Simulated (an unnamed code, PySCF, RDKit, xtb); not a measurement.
# Isomers of WCl2OF2, a sample narrowed down, part 2 of 2

A sample of isomers of WCl2OF2 is drawn. Aim: find which of them has the lowest free energy at 298.15 K, then its properties. The sample is small against all isomers, and the most stable one of this formula need not be in it. One structure proposed beforehand is put among the starts (marked given), to see whether the search confirms or beats it.

xtb, the unnamed code and PySCF; isolated molecules. Earlier steps stand in the parts before.

## (13) Density, orbitals and dipole (PBE0/def2-TZVPD)

The input, input.yaml:

```yaml
crystal:
  periodic: [false, false, false]
  atoms:
    - symbol: Cl
      position_ang: [2.146310, 0.200116, -0.672284]
    - symbol: Cl
      position_ang: [-0.005025, 1.898458, 1.022666]
    - symbol: F
      position_ang: [-1.243562, -0.652180, 1.293381]
    - symbol: F
      position_ang: [0.407077, -1.955275, -0.007166]
    - symbol: O
      position_ang: [-0.904279, 0.113462, -1.393774]
    - symbol: W
      position_ang: [-0.012416, -0.141592, -0.006233]
basis:
  gaussian:
    orbitals: def2-TZVPD
hamiltonian:
  xc: pbe0
output: {forces: true, orbitals: {seedname: orbitals}}
```

The run is started by

```bash
$ dft run input.yaml --threads 2 --pin off --max-ram 5220MiB --events-out events.jsonl --progress --plain --runs-dir runs
```

Standard output, cut to the lines that bear on the results:

```text
Warning: RAYON_NUM_THREADS=2 ignored (pool sized by the plan → 2); use --threads N
Functional definition: PBE0
  name "PBE0"
[...]
1610 factors; their error is unknown
[...]
mean field -34347.21618106 eV, -1262.2369132748 hartree, gradient 1.7e-5 eV, S^2 0.000000; 0 other end points of the search recorded, 0 dependent functions left out
[...]
reference -34347.21624223 eV, -1262.2369155224 hartree; 37, 37 occupied and 218, 218 virtual orbitals, 1610 factors
Total energy: -34347.21624223 eV, -1262.2369155224 hartree
Atom 0 at     2.146310     0.200116    -0.672284 Å, force    -0.167441    -0.027216     0.058763 eV/Å
Atom 1 at    -0.005025     1.898458     1.022666 Å, force     0.003920    -0.162487    -0.076231 eV/Å
Atom 2 at    -1.243562    -0.652180     1.293381 Å, force     0.098563     0.053922    -0.115570 eV/Å
Atom 3 at     0.407077    -1.955275    -0.007166 Å, force    -0.032489     0.157404    -0.012289 eV/Å
Atom 4 at    -0.904279     0.113462    -1.393774 Å, force    -0.008392    -0.019676     0.009073 eV/Å
Atom 5 at    -0.012416    -0.141592    -0.006233 Å, force     0.105839    -0.001947     0.136254 eV/Å
Dipole moment:     0.130728     0.117712     0.047977 e Å
```

Run time: 9.3 s. Hardware: 2 threads of Intel Xeon 6975P-C (Granite Rapids), shared host; peak memory 0.92 GiB.

## (14) Frequencies after a tight-binding relaxation (GFN2-xTB)

The input, start.xyz:

```xyz
6
c962
Cl     2.146310     0.200116    -0.672284
Cl    -0.005025     1.898458     1.022666
F     -1.243562    -0.652180     1.293381
F      0.407077    -1.955275    -0.007166
O     -0.904279     0.113462    -1.393774
W     -0.012416    -0.141592    -0.006233
```

The run is started by

```bash
$ xtb start.xyz --gfn 2 --ohess tight
```

Standard output, cut to the lines that bear on the results:

```text
* xtb version 6.7.1
[...]
          :  # basis functions                  42          :
[...]
          :  # electrons                        40          :
[...]
          :  Hamiltonian                  GFN2-xTB          :
[...]
          :  net charge                          0          :
          :  unpaired electrons                  0          :
[...]
   *** convergence criteria satisfied after 27 iterations ***
[...]
   *** GEOMETRY OPTIMIZATION CONVERGED AFTER 9 ITERATIONS ***
[...]
   *** convergence criteria satisfied after 3 iterations ***
[...]
         ::                     SUMMARY                     ::
         :::::::::::::::::::::::::::::::::::::::::::::::::::::
         :: total energy             -25.337756786449 Eh    ::
         :: gradient norm              0.000053446416 Eh/a0 ::
         :: HOMO-LUMO gap              3.556975641569 eV    ::
         ::.................................................::
         :: SCC energy               -25.378155956388 Eh    ::
         :: -> isotropic ES           -0.070389237743 Eh    ::
         :: -> anisotropic ES         -0.003957908350 Eh    ::
         :: -> anisotropic XC         -0.007842320809 Eh    ::
         :: -> dispersion             -0.006021476516 Eh    ::
         :: repulsion energy           0.040399169939 Eh    ::
         :: add. restraining           0.000000000000 Eh    ::
         :: total charge               0.000000000000 e     ::
         :::::::::::::::::::::::::::::::::::::::::::::::::::::
[...]
        20        2.0000           -0.4813166             -13.0973 (HOMO)
        21                         -0.3506002              -9.5403 (LUMO)
[...]
     #   Z          covCN         q      C6AA      α(0)
     1  17 Cl       0.888    -0.120   102.856    15.515
     2  17 Cl       0.888    -0.120   102.856    15.515
     3   9 F        0.760    -0.342    12.809     4.227
     4   9 F        0.760    -0.342    12.809     4.227
     5   8 O        0.830    -0.480    23.360     6.479
     6  74 W        4.075     1.403   355.264    41.571
[...]
          | TOTAL ENERGY              -25.337756786451 Eh   |
          | TOTAL ENTHALPY            -25.320101633505 Eh   |
          | TOTAL FREE ENERGY         -25.364612952027 Eh   |
          | GRADIENT NORM               0.000053393638 Eh/α |
[...]
```

## (15) Electronic excitations (TD-PBE0/def2-SVPD)

An in-house driver calls PySCF's response routines at TD-PBE0/def2-SVPD; it has no typed input.

Standard output:

```text
coarse grid: 37352 points
cycle   1  E = -1261.2052034582  dE = -1.216e+01  |g| = 1.401e+00  |ddm| = 7.525e+00
cycle   2  E = -1256.6475203078  dE =  4.558e+00  |g| = 4.810e+00  |ddm| = 4.255e+00
cycle   3  E = -1261.5090175554  dE = -4.861e+00  |g| = 6.313e-01  |ddm| = 3.576e+00
cycle   4  E = -1261.5500791087  dE = -4.106e-02  |g| = 4.479e-01  |ddm| = 7.489e-01
cycle   5  E = -1261.5864321015  dE = -3.635e-02  |g| = 8.427e-02  |ddm| = 3.351e-01
cycle   6  E = -1261.5879338498  dE = -1.502e-03  |g| = 2.291e-02  |ddm| = 8.398e-02
cycle   7  E = -1261.5880250845  dE = -9.123e-05  |g| = 1.045e-02  |ddm| = 2.442e-02
cycle   8  E = -1261.5880493237  dE = -2.424e-05  |g| = 3.316e-03  |ddm| = 1.193e-02
cycle   9  E = -1261.5880517464  dE = -2.423e-06  |g| = 2.564e-04  |ddm| = 3.133e-03
final grid: 73504 points
cycle  10  E = -1261.5880166711  dE = -6.666e-08  |g| = 6.166e-04  |ddm| = 1.665e-03
cycle  11  E = -1261.5880160675  dE =  6.036e-07  |g| = 1.837e-03  |ddm| = 1.817e-03
cycle  12  E = -1261.5880167417  dE = -6.742e-07  |g| = 1.974e-04  |ddm| = 1.346e-03
cycle  13  E = -1261.5880167502  dE = -8.454e-09  |g| = 4.716e-05  |ddm| = 2.246e-04
cycle  14  E = -1261.5880167508  dE = -5.805e-10  |g| = 1.029e-05  |ddm| = 5.889e-05
converged SCF energy = -1261.5880167508

Static polarisability (au): isotropic 73.118, principal 59.273 76.485 83.594

Singlet excitations
state   eV       nm        f      main configurations
  1   3.7306    332.3   0.01215   H-1->L 0.67, H->L 0.32
  2   3.8666    320.7   0.03512   H->L 0.63, H-1->L 0.33
  3   4.0501    306.1   0.00102   H-2->L 0.98
  4   4.7941    258.6   0.03674   H-3->L 0.86
  5   4.9984    248.0   0.00427   H-4->L 0.98
  6   5.1901    238.9   0.00026   H->L+1 0.98
  7   5.2150    237.7   0.00189   H->L+2 0.98
  8   5.3634    231.2   0.00084   H-5->L 0.86

Triplet excitations (Tamm-Dancoff, eV): 3.0613 3.6395 3.8685
```

The roots found:

```
excited state  energy (eV)  strength
            1        3.731    0.0121
            2        3.867    0.0351
            3        4.050    0.0010
            4        4.794    0.0367
            5        4.998    0.0043
            6        5.190    0.0003
            7        5.215    0.0019
            8        5.363    0.0008
```

## (16) The cation at the same geometry (PBE0/def2-TZVPD)

The input, input.yaml:

```yaml
crystal:
  periodic: [false, false, false]
  atoms:
    - {symbol: Cl, position_ang: [2.146310, 0.200116, -0.672284]}
    - {symbol: Cl, position_ang: [-0.005025, 1.898458, 1.022666]}
    - {symbol: F, position_ang: [-1.243562, -0.652180, 1.293381]}
    - {symbol: F, position_ang: [0.407077, -1.955275, -0.007166]}
    - {symbol: O, position_ang: [-0.904279, 0.113462, -1.393774]}
    - {symbol: W, position_ang: [-0.012416, -0.141592, -0.006233]}
basis:
  gaussian:
    orbitals: def2-TZVPD
total_charge: 1
magnetization:
  spin_polarized: true
  initial_magnetization: 1
hamiltonian:
  xc: pbe0
```

The run is started by

```bash
$ dft run input.yaml --threads 2 --pin off --max-ram 5220MiB --events-out events.jsonl --progress --plain --runs-dir runs
```

Standard output:

```text
Warning: RAYON_NUM_THREADS=2 ignored (pool sized by the plan → 2); use --threads N
[... 2 set-up lines as earlier in the session ...]
  parameter a = 0.25
  parameter kappa = 0.804
  parameter beta = 0.06672455060314922
  exchange = (1 - a)*pbe_x(kappa = kappa, mu = beta*pi^2/3) + a*exact_x
  correlation = pbe_c(beta = beta)
1610 factors; their error is unknown
mean field evaluation 1: about -34316.2691 eV, gradient 7.7e1 eV
mean field evaluation 2: about -34065.0988 eV, gradient 2.5e2 eV
mean field evaluation 4: about -34331.5921 eV, gradient 3.3e1 eV
mean field evaluation 8: about -34335.4345 eV, gradient 4.5e-1 eV
mean field evaluation 16: about -34335.5307 eV, gradient 6.5e-3 eV
mean field evaluation 32: about -34335.5307 eV, gradient 4.4e-5 eV
mean field -34335.53065854 eV, -1261.8074782428 hartree, gradient 2.2e-5 eV, S^2 0.775212; 6 other end points of the search recorded, 0 dependent functions left out
reference -34335.53070818 eV, -1261.8074800671 hartree; 37, 36 occupied and 218, 219 virtual orbitals, 1610 factors
Total energy: -34335.53070818 eV, -1261.8074800671 hartree
```

Wall time 30 s (2 threads of Intel Xeon 6975P-C (Granite Rapids), shared host); peak memory 1.1 GiB.

Difference from the parent: 11.69 eV.

## (17) The anion at the same geometry (PBE0/def2-TZVPD)

input.yaml: that of step 16 with these lines changed.

```diff
@@ -12,3 +12,7 @@
     orbitals: def2-TZVPD
-total_charge: 1
+scf:
+  lower_state_search: "off"
+total_charge: -1
+hamiltonian:
+  xc: pbe0
 magnetization:
@@ -16,3 +20 @@
   initial_magnetization: 1
-hamiltonian:
-  xc: pbe0
```

The run is started by

```bash
$ dft run input.yaml --threads 2 --pin off --max-ram 5220MiB --events-out events.jsonl --progress --plain --runs-dir runs
```

Standard output, cut to the lines that bear on the results:

```text
Warning: RAYON_NUM_THREADS=2 ignored (pool sized by the plan → 2); use --threads N
[... 2 set-up lines as earlier in the session ...]
[...]
1610 factors; their error is unknown
[...]
mean field -34350.02143802 eV, -1262.3400045665 hartree, gradient 3.7e-6 eV, S^2 0.754238; 0 other end points of the search recorded, 0 dependent functions left out
reference -34350.02149020 eV, -1262.3400064842 hartree; 38, 37 occupied and 217, 218 virtual orbitals, 1610 factors
Total energy: -34350.02149020 eV, -1262.3400064842 hartree
Checks for a lower state left out: stability, starts, cluster_reference, orbital_swaps, neighbouring_geometries, increment
```

It took 9.3 s on 2 threads of Intel Xeon 6975P-C (Granite Rapids), shared host; peak memory 1 GiB.

Parent less the species with the added electron: 2.81 eV.

## (18) The triplet at the same geometry (PBE0/def2-TZVPD)

input.yaml: that of step 17 with these lines changed.

```diff
@@ -10,11 +10,4 @@
 basis:
-  gaussian:
-    orbitals: def2-TZVPD
-scf:
-  lower_state_search: "off"
-total_charge: -1
-hamiltonian:
-  xc: pbe0
-magnetization:
-  spin_polarized: true
-  initial_magnetization: 1
+  gaussian: {orbitals: def2-TZVPD}
+magnetization: {spin_polarized: true, initial_magnetization: 2}
+hamiltonian: {xc: {name: PBE0}}
```

The run is started by

```bash
$ dft run input.yaml --threads 2 --pin off --max-ram 5220MiB --events-out events.jsonl --progress --plain --runs-dir runs
```

Standard output, cut to the lines that bear on the results:

```text
Warning: RAYON_NUM_THREADS=2 ignored (pool sized by the plan → 2); use --threads N
[... 7 set-up lines as earlier in the session ...]
1610 factors; their error is unknown
mean field evaluation 1: about -34333.2210 eV, gradient 5.7e1 eV
mean field evaluation 2: about -34200.8738 eV, gradient 1.8e2 eV
mean field evaluation 4: about -34342.4349 eV, gradient 2.1e1 eV
mean field evaluation 8: about -34343.8742 eV, gradient 1.5e-1 eV
mean field evaluation 16: about -34343.9694 eV, gradient 4.7e-3 eV
mean field evaluation 32: about -34343.9694 eV, gradient 1.9e-5 eV
mean field -34343.96940223 eV, -1262.1175963534 hartree, gradient 1.9e-5 eV, S^2 2.009301; 6 other end points of the search recorded, 0 dependent functions left out
reference -34343.96946281 eV, -1262.1175985796 hartree; 38, 36 occupied and 217, 219 virtual orbitals, 1610 factors
Total energy: -34343.96946281 eV, -1262.1175985796 hartree
```

Run time: 26 s. Hardware: 2 threads of Intel Xeon 6975P-C (Granite Rapids), shared host; peak memory 1.1 GiB.

It lies 3.25 eV above the singlet.

## (19) Results

This closing draws on all 2 parts.

| quantity | value |
| --- | --- |
| lowest structure found | [O]=[W]([F])([F])([Cl])[Cl], singlet, Cs |
| next finalist | [O]=[W]([F])([F])([Cl])[Cl], triplet, 69.3 kcal/mol higher in G |
| share at equilibrium, among the finalists | 100.0 % |
| funnel | 9 starts, 2 minima at GFN2-xTB, 2 screening runs, 2 relaxed, 2 ranked |
| harmonic wavenumbers, lowest and highest (PBE0-D4/def2-SVP) | 68 and 1098 cm⁻¹ |
| rotational constants, same geometry | 0.05815, 0.05456, 0.03623 cm⁻¹ |
| dipole moment (PBE0/def2-TZVPD) | 0.88 D |
| HOMO energy (PBE0/def2-TZVPD) | -9.63 eV |
| LUMO energy (PBE0/def2-TZVPD) | -4.64 eV |
| HOMO–LUMO gap (PBE0/def2-TZVPD) | 4.99 eV |
| lowest excitation (TD-PBE0/def2-SVPD) | 3.73 eV (f = 0.012) |
| strongest of the states computed, same level | 4.79 eV (f = 0.037) |
| lowest triplet excitation, same level, Tamm-Dancoff | 3.06 eV |
| vertical ionisation energy | 11.69 eV |
| vertical electron affinity | 2.81 eV |
| vertical triplet less singlet | +3.25 eV |

What this shows: `[O]=[W]([F])([F])([Cl])[Cl]` comes out lowest. Spin-orbit coupling, which matters for elements this heavy, is left out. The structure proposed beforehand is the winner. Lowest found is not proven lowest: the search is finite, and each finalist counts with one conformer. Only 1 drawn pattern was tried, so whole families of isomers are missing, and the result ranks this sample alone. The lowest isomer need not be the one that is made and kept in a bottle, which depends on barriers.
